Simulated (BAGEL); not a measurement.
**Be2H2Cl2O2 ((ClBe-mu-OH)2): PBE0/def2-SVP (density fitting with qzvpp-jkfit)**

What is the energy change on altering one bond length of Be2H2Cl2O2 ((ClBe-mu-OH)2) at PBE0/def2-SVP (density fitting with qzvpp-jkfit)? 

The results are computed with BAGEL 1.2.2.

5 further runs of the same task are left out: 1 that didn't finish, 4 set aside as unsound or not needed. Runs told in other sessions of the task aren't counted.

## Step 1: The molecule

Be2H2Cl2O2: 8 atoms, total charge 0, spin state singlet. Geometry: a GFN2-xTB relaxation, a rough one for these elements and not checked as a minimum.

Bond lengths: Be1–Cl2 1.801 Å, Be1–O3 1.581 Å, O3–Be4 1.582 Å, Be4–Cl5 1.802 Å, Be1–O6 1.582 Å, Be4–O6 1.580 Å, O3–H7 0.954 Å, O6–H8 0.954 Å. Some angles: Cl2–Be1–O3 134.5°, Cl2–Be1–O6 134.5°, O3–Be1–O6 91.1°, Be1–O3–Be4 88.9°, O3–Be4–Cl5 134.4°, O3–Be4–O6 91.1°, Cl5–Be4–O6 134.5°, Be1–O6–Be4 88.9°, Be1–O3–H7 135.6°, Be4–O3–H7 135.5°.

## Step 2: A single-point energy at PBE0/def2-SVP (density fitting with qzvpp-jkfit)

Contents of calc.json:

```json
{ "bagel" : [

{
  "title" : "molecule",
  "basis" : "svp",
  "df_basis" : "qzvpp-jkfit",
  "angstrom" : true,
  "geometry" : [
    { "atom" : "Be", "xyz" : [   -0.372180,    0.943860,    0.445310 ] },
    { "atom" : "Cl", "xyz" : [   -0.968950,    2.479180,    1.173830 ] },
    { "atom" : "O", "xyz" : [    0.386630,    0.573560,   -0.891630 ] },
    { "atom" : "Be", "xyz" : [    0.371700,   -0.943440,   -0.444440 ] },
    { "atom" : "Cl", "xyz" : [    0.986270,   -2.476350,   -1.165430 ] },
    { "atom" : "O", "xyz" : [   -0.392110,   -0.574190,    0.889000 ] },
    { "atom" : "H", "xyz" : [    0.714540,    1.057170,   -1.645840 ] },
    { "atom" : "H", "xyz" : [   -0.725890,   -1.059800,    1.639210 ] }
  ]
},
{ "title" : "ks", "xc_func" : "pbe0" },
{ "title" : "print", "file" : "orbitals.molden", "orbitals" : true }

]}
```

Run with:

```bash
BAGEL_NUM_THREADS=1 BAGEL calc.json > calc.out
```

The program printed:

```text
* using 1 threads per process

  ===============================================================
  ===============================================================

  *** Geometry ***

  { "atom" : "Be", "xyz" : [     -0.703318,      1.783637,      0.841514 ] },
  { "atom" : "Cl", "xyz" : [     -1.831050,      4.684971,      2.218217 ] },
  { "atom" : "O", "xyz" : [      0.730625,      1.083871,     -1.684937 ] },
  { "atom" : "Be", "xyz" : [      0.702411,     -1.782843,     -0.839870 ] },
  { "atom" : "Cl", "xyz" : [      1.863780,     -4.679623,     -2.202344 ] },
  { "atom" : "O", "xyz" : [     -0.740981,     -1.085062,      1.679967 ] },
  { "atom" : "H", "xyz" : [      1.350285,      1.997762,     -3.110187 ] },
  { "atom" : "H", "xyz" : [     -1.371733,     -2.002732,      3.097658 ] },

  Number of auxiliary basis functions:      548

  Since a DF basis is specified, we compute 2- and 3-index integrals:
    o Being stored without compression. Storage requirement is 0.037 GB

  Number of basis functions:       92
  Number of electrons      :       60

    * METHOD: MOLECULE                             0.30

  *** Kohn-Sham DFT ***

    * Removing 16783 points whose weight is below 1.00e-10
    * Grid points: 102465

  === Nuclear Repulsion ===
   263.3537052310

       - DIIS with orbital gradients will be used.

  === KS iteration (pbe0 / svp) ===
      0      -1075.71705547          0.10091087           0.45
      1      -1075.58986832          0.11234202           0.43
      2      -1089.67670695          0.09613819           0.43
      3      -1100.55490860          0.02493185           0.43
      4      -1100.74820646          0.01858262           0.44
      5      -1100.84574572          0.01288804           0.44
      6      -1100.93217612          0.00395121           0.43
      7      -1100.94127955          0.00059546           0.44
      8      -1100.94148009          0.00011667           0.43
      9      -1100.94149300          0.00001350           0.44
     10      -1100.94149321          0.00000450           0.44
     11      -1100.94149321          0.00000318           0.44
     12      -1100.94149322          0.00000067           0.44
     13      -1100.94149322          0.00000012           0.44
     14      -1100.94149322          0.00000003           0.44
     15      -1100.94149322          0.00000001           0.44
     16      -1100.94149322          0.00000000           0.44
    * SCF iteration converged.

    * Permanent dipole moment:
           (    0.014944,     0.001258,     0.005431) a.u.

    * METHOD: KS                                   8.03

    * METHOD: PRINT                                0.02

  ===============================================================
```

Wall time 8.7 s (1 thread of Arm Neoverse V1, shared host); peak memory 0.48 GiB.

## Step 3: The distorted shape, same level

Contents of input.json:

```json
{ "bagel" : [

{
  "title" : "molecule",
  "basis" : "svp",
  "df_basis" : "qzvpp-jkfit",
  "angstrom" : "true",
  "geometry" : [
    { "atom" : "Be", "xyz" : [   -0.282666,    0.713565,    0.336034 ] },
    { "atom" : "Cl", "xyz" : [   -0.968950,    2.479180,    1.173830 ] },
    { "atom" : "O", "xyz" : [    0.476144,    0.343265,   -1.000906 ] },
    { "atom" : "Be", "xyz" : [    0.461214,   -1.173735,   -0.553716 ] },
    { "atom" : "Cl", "xyz" : [    1.075784,   -2.706645,   -1.274706 ] },
    { "atom" : "O", "xyz" : [   -0.302596,   -0.804485,    0.779724 ] },
    { "atom" : "H", "xyz" : [    0.804054,    0.826875,   -1.755116 ] },
    { "atom" : "H", "xyz" : [   -0.636376,   -1.290095,    1.529934 ] }
  ]
},
{ "title" : "ks", "xc_func" : "pbe0" },
{ "title" : "print", "file" : "orbitals.molden", "orbitals" : "true" }

]}
```

Run with:

```bash
BAGEL_NUM_THREADS=1 BAGEL input.json > input.out
```

The program printed:

```text
* using 1 threads per process

  ===============================================================
  ===============================================================

  *** Geometry ***

  { "atom" : "Be", "xyz" : [     -0.534161,      1.348442,      0.635012 ] },
  { "atom" : "Cl", "xyz" : [     -1.831050,      4.684971,      2.218217 ] },
  { "atom" : "O", "xyz" : [      0.899782,      0.648677,     -1.891438 ] },
  { "atom" : "Be", "xyz" : [      0.871568,     -2.218038,     -1.046372 ] },
  { "atom" : "Cl", "xyz" : [      2.032937,     -5.114818,     -2.408845 ] },
  { "atom" : "O", "xyz" : [     -0.571824,     -1.520256,      1.473465 ] },
  { "atom" : "H", "xyz" : [      1.519442,      1.562567,     -3.316689 ] },
  { "atom" : "H", "xyz" : [     -1.202576,     -2.437926,      2.891156 ] },

  Number of auxiliary basis functions:      548

  Since a DF basis is specified, we compute 2- and 3-index integrals:
    o Being stored without compression. Storage requirement is 0.037 GB

  Number of basis functions:       92
  Number of electrons      :       60

    * METHOD: MOLECULE                             0.30

  *** Kohn-Sham DFT ***

    * Removing 16495 points whose weight is below 1.00e-10
    * Grid points: 102753

  === Nuclear Repulsion ===
   255.2583969744

       - DIIS with orbital gradients will be used.

  === KS iteration (pbe0 / svp) ===
      0      -1075.69899031          0.09972208           0.45
      1      -1075.20122596          0.11555092           0.43
      2      -1089.32801592          0.09645008           0.43
      3      -1100.59528501          0.02215231           0.43
      4      -1100.77437235          0.01733676           0.44
      5      -1100.84178587          0.01197674           0.43
      6      -1100.91719958          0.00534372           0.43
      7      -1100.93102542          0.00089224           0.43
      8      -1100.93167266          0.00010207           0.43
      9      -1100.93168032          0.00002880           0.43
     10      -1100.93168099          0.00001001           0.43
     11      -1100.93168109          0.00000117           0.43
     12      -1100.93168109          0.00000116           0.43
     13      -1100.93168109          0.00000014           0.43
     14      -1100.93168109          0.00000005           0.43
     15      -1100.93168109          0.00000002           0.43
     16      -1100.93168109          0.00000000           0.43
    * SCF iteration converged.

    * Permanent dipole moment:
           (   -0.138139,     0.394558,     0.191958) a.u.

    * METHOD: KS                                   7.92

    * METHOD: PRINT                                0.02

  ===============================================================
```

Wall time 8.4 s (1 thread of Arm Neoverse V1, shared host); peak memory 0.48 GiB.

## Step 4: Results

Level: PBE0/def2-SVP (density fitting with qzvpp-jkfit).

```
                                                           quantity           value
                                          first shape: total energy  -1100.94149 Eh
                                         first shape: dipole moment          0.04 D
                                           first shape: HOMO energy        -8.63 eV
                                           first shape: LUMO energy        -0.10 eV
                                         first shape: HOMO–LUMO gap         8.53 eV
                                      distorted shape: total energy  -1100.93168 Eh
                                     distorted shape: dipole moment          1.17 D
                                       distorted shape: HOMO energy        -8.12 eV
                                       distorted shape: LUMO energy        -0.35 eV
                                     distorted shape: HOMO–LUMO gap         7.78 eV
energy change with the Be1–Cl2 bond stretched from 1.801 to 2.071 Å        0.267 eV
```

With the Be1–Cl2 bond stretched from 1.801 to 2.071 Å the energy rises by 0.27 eV (25.8 kJ/mol). The first shape isn't relaxed at this level, so the change isn't measured from a minimum.
